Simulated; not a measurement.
# ThSb: a line through a two-coordinate scan, part 2 of 2

One line of a two-coordinate grid on ThSb (Fm-3m, No. 225; 2 atoms in the cell): strain +e along z and -e/2 along x and y is varied, at strain +e along x and -e along y = −7.50 %.

DFT PBEsol, scalar-relativistic, plane waves, PAW.

## 9. The run at (−7.50 %, 2 %)

Input file input.yaml:

```yaml
crystal:
  lattice:
    - [0.0, 3.3516642515, 3.2100446353]
    - [2.879598864, 0.0, 3.2100446353]
    - [2.879598864, 3.3516642515, 0.0]
  atoms:
    - { symbol: Th, position: [0.5, 0.5, 0.5] }
    - { symbol: Sb, position: [0.0, 0.0, 0.0] }
basis:
  ecutwfc: 420
kpoints:
  mp_grid: { grid: [12, 12, 12] }
hamiltonian:
  xc: pbesol
scf:
  occupations: { method: gaussian, width: 0.15 }
output:
  forces: true
  stress: true
  eigenvalues: true
```

The run is started by

```sh
$ dft run input.yaml --threads 2 --pin off --max-ram 5120MiB --backend cpu --events-out ev --progress --plain --runs-dir out
```

Output (excerpt; [...] marks lines left out):

```text
[...]
SCF converged after 6 iterations
Free energy (F): -19465.441582 eV
[...]
E sigma→0 (E₀):  -19465.433424 eV
Entropy (-TS):   -0.016316 eV (-8.158 meV/atom)
Fermi energy:    13.103962 eV
[...]
--- Forces (eV/Å), atoms counted from 1 ---
  atom   1  Th     0.00000000    -0.00000000     0.00000000
  atom   2  Sb     0.00000000     0.00000000     0.00000000
[...]
--- Stress (GPa, compression-positive) ---
       29.219800       0.000000      -0.000000
        0.000000      -9.386022      -0.000000
       -0.000000      -0.000000      -3.737452
  P = ⅓ Tr σ = 5.3654 GPa (53.654 kbar)
--- Band table (eV; the first three rows and the last of 280) ---
  k-point 0: bands = ["-26.9444", "-15.4947", "-15.4536", "-15.4269", "-15.4176", "-15.4175", "-4.9144", "-4.7314", "-4.7132", "2.5353", "11.7164", "11.8032", "12.3758", "12.6462", "12.9849", "13.3540", "13.8239", "13.9106"]
[...]
```

Wall time 9.6 s (2 threads of Arm Neoverse V1, shared host); peak memory 0.54 GiB.

On the map this point reads 290 meV/atom.

## 10. A further run, with the input changed

Changes to input.yaml since step 9:

```diff
@@ -14,7 +14,9 @@
   xc: pbesol
+  hubbard: { sites: [{ species: Sb, l: g, u_eff: 30.0 }] }
 scf:
   occupations: { method: gaussian, width: 0.15 }
+  max_iter: 50
 output:
   forces: true
+  eigenvalues: true
   stress: true
-  eigenvalues: true
```

The run is started by

```sh
$ dft run input.yaml --threads 2 --pin off --max-ram 5120MiB --backend cpu --events-out ev --progress --plain --runs-dir out
```

Output:

```text
Error: YAML parse error: error: line 15 column 12: hamiltonian.hubbard: unknown variant `g`, expected one of `s`, `p`, `d`, `f`
  --> <input>:15:12
   |
13 | hamiltonian:
14 |   xc: pbesol
15 |   hubbard: { sites: [{ species: Sb, l: g, u_eff: 30.0 }] }
   |            ^ hamiltonian.hubbard: unknown variant `g`, expected one of `s`, `p`, `d`, `f`
16 | scf:
17 |   occupations: { method: gaussian, width: 0.15 }
   |
```

Wall time 0.02 s (2 threads of Arm Neoverse V1, shared host); peak memory 0.022 GiB.

## 11. Why it ended so

Nothing was computed: the input was turned down at the start. It says: «line 15 column 12: hamiltonian.hubbard: unknown variant `g`, expected one of `s`, `p`, `d`, `f`»

Look at the input: hamiltonian.hubbard.sites is [{species: Sb, l: g, u_eff: 30.0}]. The Hubbard term names a species or shell that the system's potentials don't have.

Remedy: delete hamiltonian.hubbard.sites.

## 12. The run at (−7.50 %, 3 %)

Changes to input.yaml since step 9:

```diff
@@ -2,5 +2,5 @@
   lattice:
-    - [0.0, 3.3516642515, 3.2100446353]
-    - [2.879598864, 0.0, 3.2100446353]
-    - [2.879598864, 3.3516642515, 0.0]
+    - [0.0, 3.3359287386, 3.2415156611]
+    - [2.8638633511, 0.0, 3.2415156611]
+    - [2.8638633511, 3.3359287386, 0.0]
   atoms:
@@ -20 +20,5 @@
   eigenvalues: true
+  write_density: true
+  write_potential: true
+  elf: true
+  volumetric_format: npy
```

The run is started by

```sh
$ dft run input.yaml --threads 2 --pin off --max-ram 5120MiB --backend cpu --events-out ev --progress --plain --runs-dir out
```

Output (excerpt; [...] marks lines left out):

```text
Warning: RAYON_NUM_THREADS=2 ignored (pool sized by the plan → 2); use --threads N
[...]
[... 4 set-up lines as earlier in the session ...]
[...]
Crystal: 2 atoms, lattice volume = 61.937 Å³
Basis set: ecut = 420 eV, 1217 PW (Γ), exchange–correlation on 64×60×60 points (8 copies of the dense FFT grid, shifted against one another)
Bands: 18, of which v1, the nominal top of the filled ones, is band 14 counted from 1 (13 counted from 0)
[... 2 set-up lines as earlier in the session ...]
k-points: 280 of 1728
[...]
SCF iter   1: F=—  HF=-19465.377506 eV  |F-HF|=—  |Δ(HF+E_count)|=         —  Δρ=2.48e-3  dr2=1.80e-3  ethr=1.77e-3  ⟨swp⟩=4.9  Hψ=22923  notcnv=0
[...]
SCF iter   6: F=-19465.376491 eV  HF=-19465.376491 eV  |F-HF|=6.04e-8  |Δ(HF+E_count)|=   1.52e-7  Δρ=1.20e-5  dr2=7.11e-8  ethr=3.70e-10  ⟨swp⟩=9.6  Hψ=39344  notcnv=0
[...]
SCF converged after 6 iterations
Free energy (F): -19465.376491 eV
[...]
E sigma→0 (E₀):  -19465.368216 eV
Entropy (-TS):   -0.016551 eV (-8.276 meV/atom)
Fermi energy:    13.111349 eV
[...]
--- Forces (eV/Å), atoms counted from 1 ---
  atom   1  Th     0.00000000     0.00000000    -0.00000000
  atom   2  Sb     0.00000000     0.00000000     0.00000000
[...]
--- Stress (GPa, compression-positive) ---
       31.816609       0.000000      -0.000000
        0.000000      -8.938729      -0.000000
       -0.000000      -0.000000      -5.313704
  P = ⅓ Tr σ = 5.8547 GPa (58.547 kbar)
--- Band table (eV; the first three rows and the last of 280) ---
  k-point 0: bands = ["-26.9309", "-15.4963", "-15.4496", "-15.4246", "-15.4183", "-15.4143", "-4.9228", "-4.7136", "-4.6999", "2.5363", "11.7229", "11.7778", "12.4208", "12.6941", "12.9197", "13.4123", "13.7817", "13.8764"]
[...]
```

It took 12 s on 2 threads of Arm Neoverse V1, shared host; peak memory 0.55 GiB.

Axes a, b and c in the maps are those of this run's conventional cell (a, b, c = 5.728, 6.483, 6.672 Å).

Density in a lattice plane of the grid's cell (edges 5.73 and 6.67 Å, at 0.000 of the third edge), which holds Th and Sb.

Ten even steps from ' ' (0.09 e/Å³) to '@' (23.14 e/Å³):
```
++--                                  --
..                                      
                                        
                                        
                                        
                                        
                                        
                    ..                  
                  --++--                
                ..**@@**..              
                  --++--                
                    ..                  
                                        
                                        
                                        
                                        
                                        
..                                      
++--                                  --
@@**..                              ..**
```
Columns run along the first of these edges and rows up along the second, over one cell in 20 and 20 even steps from the bottom left corner. Atoms in the plane (fractional): Th at (0.00, 0.50), Th at (0.50, 0.00), Sb at (0.00, 0.00), Sb at (0.50, 0.50).

ELF in the same plane.

Ten even steps from '0' (0.00) to '9' (0.80):
```
00246458941498546420
23456437998997346543
45676313689863136765
66665311233321135666
33332223333333222333
33211356666666531123
98631367654567631368
89973465432345643799
14985464200024645894
00796564100014656970
14985464200024645894
89973465432345643799
98631367654567631368
33211356666666531123
33332223333333222333
66665311233321135666
45676313689863136765
23456437998997346543
00246458941498546420
00146569700079656410
```
Columns run along the first of these edges and rows up along the second, over one cell in 20 and 20 even steps from the bottom left corner. Atoms in the plane (fractional): Th at (0.00, 0.50), Th at (0.50, 0.00), Sb at (0.00, 0.00), Sb at (0.50, 0.50).

Both are smooth fields of the valence electrons: close to the nuclei they are not physical.

Outside the cores ELF peaks at 0.63 beside Sb, off the lines to its neighbours, 1.4 Å from Sb.

On the map this point reads 323 meV/atom.

## 13. The run at (−7.50 %, 4 %)

Input file input.yaml:

```yaml
crystal:
  lattice:
    - [0.0, 3.3201932257, 3.2729866869]
    - [2.8481278382, 0.0, 3.2729866869]
    - [2.8481278382, 3.3201932257, 0.0]
  atoms:
    - { symbol: Th, position: [0.5, 0.5, 0.5] }
    - { symbol: Sb, position: [0.0, 0.0, 0.0] }
basis:
  ecutwfc: 420
kpoints:
  mp_grid: { grid: [12, 12, 12] }
hamiltonian:
  xc: pbesol
scf:
  occupations: { method: gaussian, width: 0.15 }
output:
  forces: true
  stress: true
  eigenvalues: true
```

The run is started by

```sh
$ dft run input.yaml --threads 2 --pin off --max-ram 5120MiB --backend cpu --events-out ev --progress --plain --runs-dir out
```

Output (excerpt; [...] marks lines left out):

```text
Warning: RAYON_NUM_THREADS=2 ignored (pool sized by the plan → 2); use --threads N
[...]
[... 4 set-up lines as earlier in the session ...]
[...]
Crystal: 2 atoms, lattice volume = 61.901 Å³
Basis set: ecut = 420 eV, 1209 PW (Γ), exchange–correlation on 64×60×60 points (8 copies of the dense FFT grid, shifted against one another)
Bands: 18, of which v1, the nominal top of the filled ones, is band 14 counted from 1 (13 counted from 0)
[... 2 set-up lines as earlier in the session ...]
k-points: 280 of 1728
[...]
SCF iter   1: F=—  HF=-19465.300113 eV  |F-HF|=—  |Δ(HF+E_count)|=         —  Δρ=2.52e-3  dr2=1.69e-3  ethr=1.77e-3  ⟨swp⟩=5.0  Hψ=23076  notcnv=0
[...]
SCF iter   6: F=-19465.299272 eV  HF=-19465.299272 eV  |F-HF|=3.50e-8  |Δ(HF+E_count)|=   5.73e-8  Δρ=8.91e-6  dr2=4.57e-8  ethr=3.70e-10  ⟨swp⟩=5.0  Hψ=24956  notcnv=0
[...]
SCF converged after 6 iterations
Free energy (F): -19465.299272 eV
[...]
E sigma→0 (E₀):  -19465.290879 eV
Entropy (-TS):   -0.016786 eV (-8.393 meV/atom)
Fermi energy:    13.120929 eV
[...]
--- Forces (eV/Å), atoms counted from 1 ---
  atom   1  Th     0.00000000     0.00000000     0.00000000
  atom   2  Sb     0.00000000     0.00000000     0.00000000
[...]
--- Stress (GPa, compression-positive) ---
       34.540817       0.000000       0.000000
        0.000000      -8.456625       0.000000
        0.000000       0.000000      -6.706875
  P = ⅓ Tr σ = 6.4591 GPa (64.591 kbar)
--- Band table (eV; the first three rows and the last of 280) ---
  k-point 0: bands = ["-26.9130", "-15.4969", "-15.4441", "-15.4211", "-15.4179", "-15.4095", "-4.9283", "-4.6917", "-4.6842", "2.5379", "11.7306", "11.7565", "12.4684", "12.7453", "12.8580", "13.4721", "13.6552", "13.9326"]
[...]
```

Run time: 9.4 s. Hardware: 2 threads of Arm Neoverse V1, shared host; peak memory 0.54 GiB.

That is 361 meV/atom from the zero.

## 14. Variant: scf.algorithm direct_min

Changes to input.yaml since step 13:

```diff
@@ -16,5 +16,6 @@
   occupations: { method: gaussian, width: 0.15 }
+  algorithm: direct_min
 output:
   forces: true
+  eigenvalues: true
   stress: true
-  eigenvalues: true
```

The run is started by

```sh
$ dft run input.yaml --threads 2 --pin off --max-ram 5120MiB --backend cpu --events-out ev --progress --plain --runs-dir out
```

Output (excerpt; [...] marks lines left out):

```text
Warning: RAYON_NUM_THREADS=2 ignored (pool sized by the plan → 2); use --threads N
[...]
[... 4 set-up lines as earlier in the session ...]
[...]
Crystal: 2 atoms, lattice volume = 61.901 Å³
Basis set: ecut = 420 eV, 1209 PW (Γ), exchange–correlation on 64×60×60 points (8 copies of the dense FFT grid, shifted against one another)
Bands: 18, of which v1, the nominal top of the filled ones, is band 14 counted from 1 (13 counted from 0)
[... 2 set-up lines as earlier in the session ...]
k-points: 280 of 1728
[...]
SCF iter   1: F=—  HF=-19465.297029 eV  |F-HF|=—  |Δ(HF+E_count)|=         —  Δρ=2.59e-3  dr2=1.77e-3  ethr=1.77e-3  ⟨swp⟩=6.2  Hψ=23983  notcnv=0
[...]
SCF converged after 5 iterations
Stability not checked: this state was not tested for a lower state beside it, because a direct minimisation reached the state, and no test of it is asked (direct_minimisation; see scf.lower_state_search)
Free energy (F): -19465.299272 eV
[...]
E sigma→0 (E₀):  -19465.290879 eV
Entropy (-TS):   -0.016786 eV (-8.393 meV/atom)
Fermi energy:    13.120869 eV
[...]
--- Forces (eV/Å), atoms counted from 1 ---
  atom   1  Th     0.00000000     0.00000000    -0.00000000
  atom   2  Sb     0.00000000     0.00000000     0.00000000
[...]
--- Stress (GPa, compression-positive) ---
       34.539919       0.000000       0.000000
        0.000000      -8.456468       0.000000
        0.000000       0.000000      -6.706598
  P = ⅓ Tr σ = 6.4590 GPa (64.590 kbar)
--- Band table (eV; the first three rows and the last of 280) ---
  k-point 0: bands = ["-26.9132", "-15.4974", "-15.4446", "-15.4216", "-15.4184", "-15.4100", "-4.9285", "-4.6919", "-4.6843", "2.5379", "11.7305", "11.7565", "12.4683", "12.7453", "12.8579", "13.4721", "13.6551", "13.9326"]
[...]
```

Run time: 30 s. Hardware: 2 threads of Arm Neoverse V1, shared host; peak memory 0.89 GiB.

```csv
run,ending,energy change,pressure (GPa),gap (eV),force (eV/Å),cycles,time
step 13,converged,0,6.5,0.00,0.00,6,9.4 s
variant,converged,0.0 meV/atom,6.5,0.00,0.00,5,30 s
```

Same state: the changed solver leaves the energy within 0.5 meV/atom. Cost: 5 SCF cycles against 6, 30 s against 9.4 s.

## 15. Results

What follows sums up all 2 parts.

| strain +e along z and -e/2 along x and y (%) | step | energy (meV/atom) | slope (meV/atom per %) | pressure (GPa) |
| --- | --- | --- | --- | --- |
| −4 | 3 | 240 | −15.3 | 5.12 |
| −3 | 4 | 229 | −6.6 | 4.82 |
| −2 | 5 | 226 | 1.5 | 4.66 |
| −1 | 6 | 232 | 9.1 | 4.63 |
| 0 | 7 | 244 | 16.2 | 4.75 |
| 1 | 8 | 264 | 23.0 | 5.00 |
| 2 | 9 | 290 | 29.4 | 5.37 |
| 3 | 12 | 323 | 35.6 | 5.86 |
| 4 | 13 | 361 | 41.6 | 6.46 |

Energies count from the relaxed crystal. Slopes come from the forces (and the stress, where the cell changes), not from differences of energies.

```csv
run,outcome
"step 10, run with hubbard.sites [{species: Sb, l: g, u_eff: 30.0}] (against step 9)",refused
"step 14, run with scf.algorithm direct_min (against step 13)",0.0 meV/atom
```

In words: Along the line the energy is lowest at −2 %, 226 meV/atom from the zero. A fit to energies and slopes at the lowest point and its two neighbours puts the minimum at −2.2 %, with a curvature of about 7.9 meV/atom per %². Divided by the reference volume, that is a stiffness of about 410 GPa for this pattern of strain. The highest point computed, at 4 %, lies 135 meV/atom above the lowest. This is one cut through a surface in two coordinates; the map's lowest point lies off it. The runs treat Sb, Th without spin-orbit coupling.
